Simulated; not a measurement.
# Zr5Se2S8: levels at named points, part 3 of 4

Aim: the gap, band edges and levels at named points of Zr5Se2S8.

DFT PBE+D3(BJ), scalar-relativistic, plane waves, PAW. Earlier steps stand in the parts before.

## (4) Full relaxation

input.yaml reads:

```yaml
crystal:
  lattice:
    - [0.0010700708, -0.0006178057, -5.8067046202]
    - [5.4815339041, -3.164765074, -0.0013127031]
    - [-7.309703561, -6.331247809, 0.0006563516]
  atoms:
    - { symbol: Zr, position: [-0.0070453814, 0.4004293961, 0.7977004149] }
    - { symbol: Zr, position: [-0.0055087331, 0.7973764358, 0.5977558154] }
    - { symbol: Zr, position: [-0.0022022907, 0.1996302881, 0.4] }
    - { symbol: Zr, position: [-0.0055087331, 0.5996206204, 0.2022441846] }
    - { symbol: Zr, position: [-0.0070453814, 0.0027289811, 0.0022995851] }
    - { symbol: S, position: [0.746279765, 0.1320377637, 0.5994972919] }
    - { symbol: S, position: [0.7438040439, 0.5307687532, 0.4] }
    - { symbol: S, position: [0.746279765, 0.9325404718, 0.2005027081] }
    - { symbol: S, position: [0.7482314615, 0.3356021826, -0.0007434583] }
    - { symbol: S, position: [0.7482314615, 0.7363456408, 0.8007434583] }
    - { symbol: S, position: [0.2471505688, 0.46599211, 0.5985807136] }
    - { symbol: S, position: [0.2473861352, 0.8662303682, 0.4] }
    - { symbol: S, position: [0.2471505688, 0.2674113964, 0.2014192864] }
    - { symbol: Se, position: [0.2763983751, 0.6671042031, 0.0009228143] }
    - { symbol: Se, position: [0.2763983751, 0.0661813888, 0.7990771857] }
basis:
  ecutwfc: 420
kpoints:
  mp_grid: { grid: [6, 6, 6] }
hamiltonian:
  xc: pbe
  dispersion: d3bj
scf:
  occupations: { method: gaussian, width: 0.02 }
output:
  forces: true
  stress: true
  eigenvalues: true
relax:
  adjacent_minimum: "off"
  f_tol: 0.005
  max_steps: 80
  cell: { stress_tol: 0.05 }
```

The run is started by

```console
> dft run input.yaml --threads 4 --pin off --max-ram 10240MiB --backend cpu --events-out ev --progress --plain --runs-dir out
```

Output:

```text
Warning: RAYON_NUM_THREADS=4 ignored (pool sized by the plan → 4); use --threads N
Engine: dft, x86_64-unknown-linux-gnu
Pseudopotentials: kind: paw
Pseudopotential: Zr, paw, valence charge 12, recommended cutoff 420 eV (normal), Zr.paw
Pseudopotential: S, paw, valence charge 6, recommended cutoff 420 eV (normal), S.paw
Pseudopotential: Se, paw, valence charge 16, recommended cutoff 420 eV (normal), Se.paw
Functional definition: PBE
  parameter kappa = 0.804
  parameter beta = 0.06672455060314922
  exchange = pbe_x(kappa = kappa, mu = beta*pi^2/3)
  correlation = pbe_c(beta = beta)
Crystal: 15 atoms, lattice volume = 335.851 Å³
Basis set: ecut = 420 eV, 6547 PW (Γ), exchange–correlation on 80×90×144 points (8 copies of the dense FFT grid, shifted against one another)
Bands: 85, of which v1, the nominal top of the filled ones, is band 70 counted from 1 (69 counted from 0)
Symmetry: 2 space group operations
Space group: Cm (ITA 8), of the structure as read, at distance tolerance 7.0e-5 Å
k-points: 68 of 216 (time reversal used)
Non-local potential: Zr, projectors of the file, l = 0: 3, l = 1: 2, l = 2: 2, l = 3: 2
Non-local potential: S, projectors of the file, l = 0: 2, l = 1: 2, l = 2: 2
Non-local potential: Se, projectors of the file, l = 0: 2, l = 1: 2, l = 2: 3, l = 3: 1
PAW form: soft (Blöchl's): semilocal exchange-correlation on the pseudo side does not see the compensation charge
PAW one-centre angular grid: Zr, 590 points (default); XC on 64 Gauss nodes
PAW one-centre angular grid: S, 110 points (default); XC on 64 Gauss nodes
PAW one-centre angular grid: Se, 590 points (default); XC on 64 Gauss nodes
Initial density: superposition of atomic densities (neutral atoms: chi_scale 0, normalization atom), corrected by the library's trained network
Initial wavefunctions: pseudopotential atomic-orbital guess
Functional: x = pbe(κ = 0.804, μ = 0.2195149727645171), c = pbe(β = 0.06672455060314922)
SCF iter   1: F=—  HF=-39101.882776 eV  |F-HF|=—  |Δ(HF+E_count)|=         —  Δρ=1.44e-3  dr2=9.23e-3  ethr=1.77e-3  ⟨swp⟩=6.0  Hψ=21219  notcnv=0  defer=83
preconditioner: auto → Resta (q_TF=auto, 2.358 Å⁻¹)  ε∞=7.3  [insulator: Δε(μ)=0.542 eV  Ē_g=7.242 eV  σ=0.020 eV  W_gap=1.00  n_scr=72 (ndim 8)  ℏωp=18.1 eV  f_vac=0.014  D(μ)=0.00/eV (n_scr^D=0)  ε∞_Penn≈7.3]
SCF iter   2: F=—  HF=-39101.878780 eV  |F-HF|=—  |Δ(HF+E_count)|=   4.00e-3  Δρ=7.64e-4  dr2=2.19e-3  ethr=6.59e-6  ⟨swp⟩=2.0  Hψ=11665  notcnv=0  defer=350
SCF iter   3: F=—  HF=-39101.879505 eV  |F-HF|=—  |Δ(HF+E_count)|=   7.25e-4  Δρ=1.63e-4  dr2=1.30e-4  ethr=1.56e-6  ⟨swp⟩=2.0  Hψ=7482  notcnv=0  defer=350
SCF iter   4: F=—  HF=-39101.879524 eV  |F-HF|=—  |Δ(HF+E_count)|=   1.92e-5  Δρ=7.62e-5  dr2=2.39e-5  ethr=9.30e-8  ⟨swp⟩=2.0  Hψ=9634  notcnv=0  defer=350
SCF iter   5: F=—  HF=-39101.879822 eV  |F-HF|=—  |Δ(HF+E_count)|=   2.98e-4  Δρ=2.24e-5  dr2=2.67e-6  ethr=1.70e-8  ⟨swp⟩=2.0  Hψ=9634  notcnv=0  defer=350
SCF iter   6: F=—  HF=-39101.879823 eV  |F-HF|=—  |Δ(HF+E_count)|=   1.16e-6  Δρ=8.48e-6  dr2=3.74e-7  ethr=1.91e-9  ⟨swp⟩=2.0  Hψ=7238  notcnv=0  defer=350
SCF iter   7: F=-39101.879823 eV  HF=-39101.879823 eV  |F-HF|=3.74e-9  |Δ(HF+E_count)|=   3.44e-7  Δρ=2.78e-6  dr2=4.69e-8  ethr=7.14e-11  ⟨swp⟩=9.4  Hψ=22646  notcnv=0
SCF 1 converged in 7 iterations: F = -39101.879823 eV  dr2 = 4.69e-8
relax step   1: F+E_penalty+E_count = -39101.87982349 eV  Δ(F+E_penalty+E_count) = +0.000e0 eV  max|allowed force component| = 2.397e-2 eV/Å  Δτ_max = 0.0000 Å  P = -0.005 GPa  Ω = 335.851 Å³  (7 SCF iters, dr2 threshold 1.00e-7 eV, accepted)
Crystal: 15 atoms, lattice volume = 335.664 Å³
Basis set: ecut = 420 eV, 6543 PW (Γ), exchange–correlation on 80×90×144 points (8 copies of the dense FFT grid, shifted against one another)
Initial density: handed on by an earlier stage of this run
Initial wavefunctions: those handed on with the density
iter 1 solved again at ethr=1.78e-7 eV; its pass at ethr=3.10e-3 eV (dr2=2.49e-4 eV) is discarded
SCF iter   1: F=—  HF=-39101.879676 eV  |F-HF|=—  |Δ(HF+E_count)|=         —  Δρ=2.69e-4  dr2=2.53e-4  ethr=1.78e-7  ⟨swp⟩=2.0  Hψ=19026  notcnv=0
preconditioner: auto → Resta (q_TF=auto, 2.358 Å⁻¹)  ε∞=7.3  [insulator: Δε(μ)=0.528 eV  Ē_g=7.241 eV  σ=0.020 eV  W_gap=1.00  n_scr=72 (ndim 8)  ℏωp=18.1 eV  f_vac=0.014  D(μ)=0.00/eV (n_scr^D=0)  ε∞_Penn≈7.3]
SCF iter   2: F=—  HF=-39101.879626 eV  |F-HF|=—  |Δ(HF+E_count)|=   5.00e-5  Δρ=1.31e-4  dr2=4.57e-5  ethr=1.78e-7  ⟨swp⟩=2.2  Hψ=7496  notcnv=0
SCF iter   3: F=—  HF=-39101.879933 eV  |F-HF|=—  |Δ(HF+E_count)|=   3.06e-4  Δρ=2.57e-5  dr2=2.56e-6  ethr=3.26e-8  ⟨swp⟩=2.0  Hψ=7855  notcnv=0
SCF iter   4: F=—  HF=-39101.879911 eV  |F-HF|=—  |Δ(HF+E_count)|=   2.21e-5  Δρ=1.03e-5  dr2=3.60e-7  ethr=1.83e-9  ⟨swp⟩=2.0  Hψ=10200  notcnv=0
SCF iter   5: F=-39101.879911 eV  HF=-39101.879911 eV  |F-HF|=3.01e-9  |Δ(HF+E_count)|=   1.29e-7  Δρ=2.26e-6  dr2=3.38e-8  ethr=2.57e-11  ⟨swp⟩=3.2  Hψ=25208  notcnv=0
SCF 2 converged in 5 iterations: F = -39101.879911 eV  dr2 = 3.38e-8
relax step   2: F+E_penalty+E_count = -39101.87991073 eV  Δ(F+E_penalty+E_count) = -8.724e-5 eV  max|allowed force component| = 1.577e-2 eV/Å  Δτ_max = 0.0047 Å  P = +0.008 GPa  Ω = 335.664 Å³  energy of the carried Pulay correction = +2.016e-5 eV  (5 SCF iters, dr2 threshold 3.59e-8 eV, accepted)
Crystal: 15 atoms, lattice volume = 335.777 Å³
iter 1 solved again at ethr=6.33e-8 eV; its pass at ethr=3.10e-3 eV (dr2=8.86e-5 eV) is discarded
SCF iter   1: F=—  HF=-39101.879701 eV  |F-HF|=—  |Δ(HF+E_count)|=         —  Δρ=1.38e-4  dr2=9.25e-5  ethr=6.33e-8  ⟨swp⟩=2.0  Hψ=18102  notcnv=0
preconditioner: auto → Resta (q_TF=auto, 2.358 Å⁻¹)  ε∞=7.3  [insulator: Δε(μ)=0.532 eV  Ē_g=7.242 eV  σ=0.020 eV  W_gap=1.00  n_scr=72 (ndim 8)  ℏωp=18.1 eV  f_vac=0.014  D(μ)=0.00/eV (n_scr^D=0)  ε∞_Penn≈7.3]
SCF iter   2: F=—  HF=-39101.880002 eV  |F-HF|=—  |Δ(HF+E_count)|=   3.00e-4  Δρ=6.63e-5  dr2=1.73e-5  ethr=6.33e-8  ⟨swp⟩=2.1  Hψ=7249  notcnv=0
SCF iter   3: F=—  HF=-39101.879993 eV  |F-HF|=—  |Δ(HF+E_count)|=   8.38e-6  Δρ=1.41e-5  dr2=1.02e-6  ethr=1.24e-8  ⟨swp⟩=2.0  Hψ=7942  notcnv=0
SCF iter   4: F=—  HF=-39101.879972 eV  |F-HF|=—  |Δ(HF+E_count)|=   2.15e-5  Δρ=5.46e-6  dr2=1.07e-7  ethr=7.32e-10  ⟨swp⟩=2.2  Hψ=10176  notcnv=0
SCF iter   5: F=-39101.879972 eV  HF=-39101.879972 eV  |F-HF|=8.41e-9  |Δ(HF+E_count)|=   1.45e-8  Δρ=1.27e-6  dr2=1.23e-8  ethr=1.11e-11  ⟨swp⟩=5.0  Hψ=21270  notcnv=0
SCF 3 converged in 5 iterations: F = -39101.879972 eV  dr2 = 1.23e-8
relax step   3: F+E_penalty+E_count = -39101.87997185 eV  Δ(F+E_penalty+E_count) = -6.112e-5 eV  max|allowed force component| = 6.190e-3 eV/Å  Δτ_max = 0.0018 Å  P = +0.003 GPa  Ω = 335.777 Å³  energy of the carried Pulay correction = +7.978e-6 eV  (5 SCF iters, dr2 threshold 1.55e-8 eV, accepted)
Crystal: 15 atoms, lattice volume = 335.736 Å³
iter 1 solved again at ethr=1.63e-7 eV; its pass at ethr=3.10e-3 eV (dr2=2.29e-4 eV) is discarded
SCF iter   1: F=—  HF=-39101.879754 eV  |F-HF|=—  |Δ(HF+E_count)|=         —  Δρ=3.06e-4  dr2=2.29e-4  ethr=1.63e-7  ⟨swp⟩=2.0  Hψ=19401  notcnv=0
preconditioner: auto → Resta (q_TF=auto, 2.358 Å⁻¹)  ε∞=7.3  [insulator: Δε(μ)=0.533 eV  Ē_g=7.241 eV  σ=0.020 eV  W_gap=1.00  n_scr=72 (ndim 8)  ℏωp=18.1 eV  f_vac=0.014  D(μ)=0.00/eV (n_scr^D=0)  ε∞_Penn≈7.3]
SCF iter   2: F=—  HF=-39101.879716 eV  |F-HF|=—  |Δ(HF+E_count)|=   3.79e-5  Δρ=1.52e-4  dr2=4.58e-5  ethr=1.63e-7  ⟨swp⟩=2.2  Hψ=8969  notcnv=0
SCF iter   3: F=—  HF=-39101.880032 eV  |F-HF|=—  |Δ(HF+E_count)|=   3.16e-4  Δρ=2.25e-5  dr2=1.16e-6  ethr=3.27e-8  ⟨swp⟩=2.0  Hψ=8489  notcnv=0
SCF iter   4: F=—  HF=-39101.880008 eV  |F-HF|=—  |Δ(HF+E_count)|=   2.38e-5  Δρ=5.37e-6  dr2=1.41e-7  ethr=8.25e-10  ⟨swp⟩=2.0  Hψ=10200  notcnv=0
SCF iter   5: F=—  HF=-39101.880008 eV  |F-HF|=—  |Δ(HF+E_count)|=   9.96e-9  Δρ=1.91e-6  dr2=1.72e-8  ethr=1.01e-10  ⟨swp⟩=2.0  Hψ=10200  notcnv=0
SCF iter   6: F=—  HF=-39101.880008 eV  |F-HF|=—  |Δ(HF+E_count)|=   3.96e-9  Δρ=7.42e-7  dr2=3.08e-9  ethr=1.71e-12  ⟨swp⟩=5.6  Hψ=21359  notcnv=0
SCF iter   7: F=-39101.880008 eV  HF=-39101.880008 eV  |F-HF|=1.46e-11  |Δ(HF+E_count)|=   1.30e-9  Δρ=2.59e-7  dr2=4.51e-10  ethr=1.71e-12  ⟨swp⟩=4.0  Hψ=17612  notcnv=0
SCF 4 converged in 7 iterations: F = -39101.880008 eV  dr2 = 4.51e-10
relax step   4: F+E_penalty+E_count = -39101.88000833 eV  Δ(F+E_penalty+E_count) = -3.647e-5 eV  max|allowed force component| = 4.769e-3 eV/Å  Δτ_max = 0.0063 Å  P = +0.010 GPa  Ω = 335.736 Å³  energy of the carried Pulay correction = +1.240e-5 eV  (7 SCF iters, dr2 threshold 2.40e-9 eV, accepted)
Initial wavefunctions: pseudopotential atomic-orbital guess (no wavefunctions were taken with the density)
iter 1 solved again at ethr=3.47e-8 eV; its pass at ethr=3.10e-3 eV (dr2=4.86e-5 eV) is discarded
SCF iter   1: F=—  HF=-39101.879695 eV  |F-HF|=—  |Δ(HF+E_count)|=         —  Δρ=9.80e-7  dr2=2.29e-9  ethr=3.47e-8  ⟨swp⟩=3.4  Hψ=38854  notcnv=0
eigensolver tolerance schedule: the retry pair's looser diagonalisation over-reported the residual by 21185.81 of it (diagonalisation noise at 0.31 of the residual, at the tolerance the schedule requests for it); recorded, not acted on — ethr = c·dr2/N_el stays at c = 1.0e-1
SCF iter   2: F=—  HF=-39101.879993 eV  |F-HF|=—  |Δ(HF+E_count)|=   2.98e-4  Δρ=5.77e-7  dr2=1.53e-9  ethr=1.64e-12  ⟨swp⟩=3.0  Hψ=15301  notcnv=0
SCF iter   3: F=—  HF=-39101.879993 eV  |F-HF|=—  |Δ(HF+E_count)|=  1.31e-10  Δρ=3.81e-7  dr2=5.33e-10  ethr=1.10e-12  ⟨swp⟩=1.0  Hψ=5780  notcnv=0
SCF iter   4: F=-39101.879993 eV  HF=-39101.879993 eV  |F-HF|=2.91e-11  |Δ(HF+E_count)|=  5.09e-11  Δρ=7.93e-8  dr2=3.09e-11  ethr=1.00e-12  ⟨swp⟩=3.1  Hψ=19414  notcnv=0
SCF 5 converged in 4 iterations: F = -39101.879993 eV  dr2 = 3.09e-11
relax step   5: F+E_penalty+E_count = -39101.87999308 eV  Δ(F+E_penalty+E_count) = +1.524e-5 eV  max|allowed force component| = 4.770e-3 eV/Å  Δτ_max = 0.0000 Å  P = +0.010 GPa  Ω = 335.736 Å³  stress off target by 1.28e-2 GPa  SCF on the basis re-selected at this cell (its energy is not comparable with the rows above)  (4 SCF iters)
basis re-selected at this cell: Δ(F+E_penalty+E_count) = +1.524e-5 eV, ΔP = -0.000 GPa vs the last step (what re-selecting the basis moved, of the pressure what is left beyond the Pulay correction that the steps carried, after the strain that the cell walked since its last selection, with what the two solves' SCF thresholds leave and, on support functions, any second-order correction that the steps lacked; it is no measure of the basis error at this ecutwfc). This SCF's stress stands 1.28e-2 GPa from its target on what of the cell is left free (relax.cell.stress_tol is 5.00e-2 GPa) and its largest allowed force component is 4.77e-3 eV/Å (relax.f_tol is 5.00e-3 eV/Å): within both
SCF converged after 4 iterations
Free energy (F): -39101.879993 eV
Harris-Foulkes:  -39101.879993 eV  (|F-HF|=2.91e-11)
Internal energy: -39101.879993 eV  (E = F + TS)
E sigma→0 (E₀):  -39101.879993 eV
Fermi energy:    8.447412 eV
--- Per-component energies (eV) ---
  E_band       = -1493.247626
  E_kinetic    = 2762.089269
  E_local      = -11568.558516  (includes V_loc(G=0)·N_el)
  E_nonlocal   = -575.157366
  E_hartree    = 4872.568449
  E_xc         = -1800.782973
  E_vxc        = -1859.462863  (∫ρ·V_xc dr)
  E_paw        = -23390.785168  (= ΣΔE_a)
  E_vpaw       = 2.706062  (= ΣTr[D̂ρ^β])
  E_aug_tail   = -0.001060  (compensation charges beyond the density's cutoff)
  E_ewald      = -9395.692130
  E_disp       = -5.560500  (pairwise vdW)
  E_smearing   = -0.000000  (= −TS)
  E_closure    = -0.000000  (closes the sum)
  Σ components = -39101.879993   (vs F -39101.879993, Δ=0.00e0)
--- Forces (eV/Å), atoms counted from 1 ---
  atom   1  Zr     0.00001515     0.00108375    -0.00476980
  atom   2  Zr     0.00016291     0.00101607    -0.00031582
  atom   3  Zr     0.00216714    -0.00125120     0.00077467
  atom   4  Zr    -0.00079849    -0.00064912    -0.00031582
  atom   5  Zr    -0.00093098    -0.00055499    -0.00476980
  atom   6  S     -0.00009375     0.00002561     0.00148250
  atom   7  S      0.00105095    -0.00060676    -0.00162993
  atom   8  S     -0.00006905     0.00006839     0.00148250
  atom   9  S     -0.00094705    -0.00127057     0.00461224
  atom  10  S      0.00062682     0.00145546     0.00461224
  atom  11  S      0.00019225     0.00115558     0.00066402
  atom  12  S      0.00137319    -0.00079281    -0.00086067
  atom  13  S     -0.00090464    -0.00074428     0.00066402
  atom  14  Se    -0.00029295     0.00162239    -0.00081497
  atom  15  Se    -0.00155151    -0.00055749    -0.00081497
  max |Σ_I F_I| component: 4.12e-7 eV/Å
--- Stress (GPa, compression-positive) ---
        0.011407      -0.001385       0.001148
       -0.001385       0.009808      -0.000663
        0.001148      -0.000663       0.009757
  P = ⅓ Tr σ = 0.0103 GPa (0.103 kbar)
--- Band table (eV; the first three rows and the last of 68) ---
  k-point 0: bands = ["-41.0427", "-41.0134", "-41.0084", "-40.9898", "-40.9827", "-38.4307", "-38.4298", "-38.4283", "-38.4279", "-38.4246", "-38.4243", "-38.4216", "-38.4214", "-38.4204", "-38.4201", "-19.2017", "-19.1646", "-19.1459", "-19.1348", "-19.1052", "-19.0648", "-19.0563", "-19.0535", "-19.0460", "-19.0283", "-19.0181", "-19.0110", "-19.0095", "-18.9412", "-18.9388", "-4.9568", "-4.0082", "-3.9872", "-3.7100", "-3.7094", "-3.5713", "-3.5710", "-3.5123", "-3.5111", "-3.3869", "3.3086", "3.8233", "3.8653", "4.4876", "4.4949", "4.6115", "4.6361", "4.7150", "4.7495", "4.8196", "4.8571", "5.1655", "5.2127", "5.3666", "5.3950", "5.4953", "5.5804", "5.5937", "5.6238", "5.7198", "5.8898", "5.9534", "6.0522", "6.4241", "6.4930", "7.0478", "7.0846", "7.9961", "8.0201", "8.1808", "9.4865", "9.4894", "9.7527", "9.7631", "9.9296", "9.9429", "10.1266", "10.5587", "10.5699", "11.0928", "11.0964", "11.2125", "11.2779", "11.4346", "11.4391"]
  k-point 1: bands = ["-41.0427", "-41.0132", "-41.0089", "-40.9896", "-40.9827", "-38.4307", "-38.4298", "-38.4283", "-38.4279", "-38.4246", "-38.4243", "-38.4216", "-38.4214", "-38.4204", "-38.4201", "-19.2085", "-19.1629", "-19.1499", "-19.1186", "-19.1040", "-19.0820", "-19.0571", "-19.0492", "-19.0400", "-19.0323", "-19.0209", "-19.0108", "-18.9932", "-18.9501", "-18.9403", "-4.9215", "-4.2223", "-3.8074", "-3.7768", "-3.6448", "-3.5905", "-3.5435", "-3.5241", "-3.4925", "-3.3953", "3.3570", "3.6391", "4.1028", "4.2359", "4.3477", "4.4978", "4.7382", "4.7849", "4.8037", "4.8458", "4.9940", "5.0099", "5.2039", "5.2846", "5.4171", "5.4937", "5.6326", "5.6912", "5.7069", "5.8207", "5.8785", "5.9646", "6.2805", "6.3081", "6.5507", "6.8199", "7.3497", "7.7313", "7.8993", "8.1758", "9.5306", "9.5564", "9.6000", "9.7010", "9.9244", "10.1491", "10.1645", "10.3739", "10.7497", "11.0435", "11.1398", "11.1884", "11.2505", "11.3929", "11.4256"]
  k-point 2: bands = ["-41.0425", "-41.0126", "-41.0099", "-40.9894", "-40.9827", "-38.4307", "-38.4298", "-38.4283", "-38.4279", "-38.4246", "-38.4243", "-38.4216", "-38.4214", "-38.4204", "-38.4201", "-19.2173", "-19.1675", "-19.1353", "-19.1257", "-19.1017", "-19.0700", "-19.0655", "-19.0525", "-19.0465", "-19.0243", "-19.0110", "-19.0057", "-18.9784", "-18.9739", "-18.9445", "-4.8193", "-4.4487", "-3.8327", "-3.6742", "-3.6170", "-3.5859", "-3.5373", "-3.4953", "-3.4785", "-3.4190", "3.4927", "3.5154", "4.0169", "4.1089", "4.3545", "4.3919", "4.5524", "4.6308", "4.8699", "4.9559", "5.0485", "5.1079", "5.2584", "5.3735", "5.3999", "5.5470", "5.6526", "5.7171", "5.7705", "5.8578", "5.9128", "6.0832", "6.4194", "6.5761", "6.6308", "6.7163", "7.1476", "7.5581", "7.6869", "8.1287", "9.1217", "9.7010", "9.7079", "9.7498", "10.0886", "10.1265", "10.2426", "10.3205", "10.8954", "10.9173", "11.0391", "11.1879", "11.2199", "11.3112", "11.5321"]
  k-point 67: bands = ["-41.0405", "-41.0141", "-41.0083", "-40.9872", "-40.9870", "-38.4303", "-38.4303", "-38.4280", "-38.4280", "-38.4245", "-38.4245", "-38.4215", "-38.4215", "-38.4202", "-38.4202", "-19.2122", "-19.1930", "-19.1255", "-19.0984", "-19.0893", "-19.0799", "-19.0627", "-19.0469", "-19.0277", "-19.0255", "-19.0139", "-19.0074", "-18.9869", "-18.9831", "-18.9704", "-4.0797", "-3.9887", "-3.9709", "-3.9201", "-3.8992", "-3.8712", "-3.8444", "-3.7462", "-3.4462", "-3.3436", "3.4079", "3.6115", "4.0434", "4.0971", "4.1182", "4.3547", "4.4293", "4.4543", "4.5863", "4.7649", "5.2479", "5.2989", "5.4192", "5.4991", "5.5611", "5.6523", "5.7953", "5.9377", "6.0065", "6.1115", "6.2832", "6.3834", "6.7794", "6.9153", "7.0118", "7.0918", "7.1504", "7.1775", "7.2779", "7.2881", "8.7945", "8.9945", "9.2680", "9.6167", "9.9296", "10.0315", "10.3880", "10.6313", "11.0331", "11.1786", "11.2436", "11.3907", "11.4314", "11.4536", "11.5116"]
--- Relaxed structure (4 steps of the walk, 4 accepted, 1 SCFs on fresh bases) ---
  F+E_penalty+E_count = -39101.87999308 eV   max|allowed force component| = 4.770e-3 eV/Å   (the final SCF, on the basis selected at the relaxed cell)
  cell:  # Å, volume = 335.7357 Å³
    - [0.000991947439912612, -0.0005727011574873839, -5.8059085624983915]
    - [5.481160522073604, -3.1645495017914156, -0.0012142835271624916]
    - [-7.308888962929007, -6.330268028189367, 0.0006071418129581827]
  atoms:
    - { symbol: Zr, position: [-0.00784915343119598, 0.4000511890723679, 0.7977367796886489] }
    - { symbol: Zr, position: [-0.005646086042501332, 0.7976194374870262, 0.5977346923628564] }
    - { symbol: Zr, position: [-0.00026266232331215086, 0.20018247342637122, 0.3999999999999999] }
    - { symbol: Zr, position: [-0.005646086042501332, 0.5998847451241697, 0.2022653076371433] }
    - { symbol: Zr, position: [-0.007849153431195978, 0.0023144093837192217, 0.002263220311351122] }
    - { symbol: S, position: [0.7464130249415517, 0.13197710625787967, 0.5991777140315501] }
    - { symbol: S, position: [0.7440275434608414, 0.5304760467651783, 0.39999999999999986] }
    - { symbol: S, position: [0.7464130249415514, 0.9327993922263295, 0.20082228596844975] }
    - { symbol: S, position: [0.7478355592015123, 0.33555544745722116, -0.000621312928907103] }
    - { symbol: S, position: [0.7478355592015126, 0.7361767603861281, 0.8006213129289069] }
    - { symbol: S, position: [0.24743199501009638, 0.46634881973533115, 0.5989078330277114] }
    - { symbol: S, position: [0.24781264187221355, 0.8658337345310497, 0.39999999999999997] }
    - { symbol: S, position: [0.24743199501009636, 0.2674409867076195, 0.20109216697228832] }
    - { symbol: Se, position: [0.27602589891566504, 0.6670680610589362, 0.0007966705782671891] }
    - { symbol: Se, position: [0.2760258989156651, 0.06627139048066913, 0.7992033294217324] }
```

Wall time 8.3 min (4 threads of Intel Xeon at 2.50GHz (Skylake/Cascade Lake), shared host); peak memory 1.8 GiB.

The steps of the relaxation:

| step | energy from step 1 (eV/cell) | largest force component (eV/Å) | pressure (GPa) | volume (Å³) |
| --- | --- | --- | --- | --- |
| 1 | 0.0000 | 0.0240 | 0.00 | 335.85 |
| 2 | -0.0001 | 0.0158 | 0.01 | 335.66 |
| 3 | -0.0001 | 0.0062 | 0.00 | 335.78 |
| 4 | -0.0002 | 0.0048 | 0.01 | 335.74 |
| 5 | -0.0002 | 0.0048 | 0.01 | 335.74 |

Step 1 is the start. Step 5 repeats the geometry before it on a plane-wave basis chosen anew for that cell, so its energy need not be comparable with the rows above.

Lengths and angles in the start's conventional setting:

|  | before | after | change |
| --- | --- | --- | --- |
| a (Å) | 6.330 | 6.329 | 0.0 % |
| b (Å) | 18.276 | 18.273 | 0.0 % |
| c (Å) | 5.807 | 5.806 | 0.0 % |
| volume (Å³/atom) | 22.39 | 22.38 | 0.0 % |
| shortest distance (Å) | 2.546 | 2.543 | -0.1 % |
| space group (0.01 Å) | Cm | Cm | same |

Forces and stress were held to the start's 2 operations: a distortion of lower symmetry was not tested.

(Continued in part 4 of 4.)
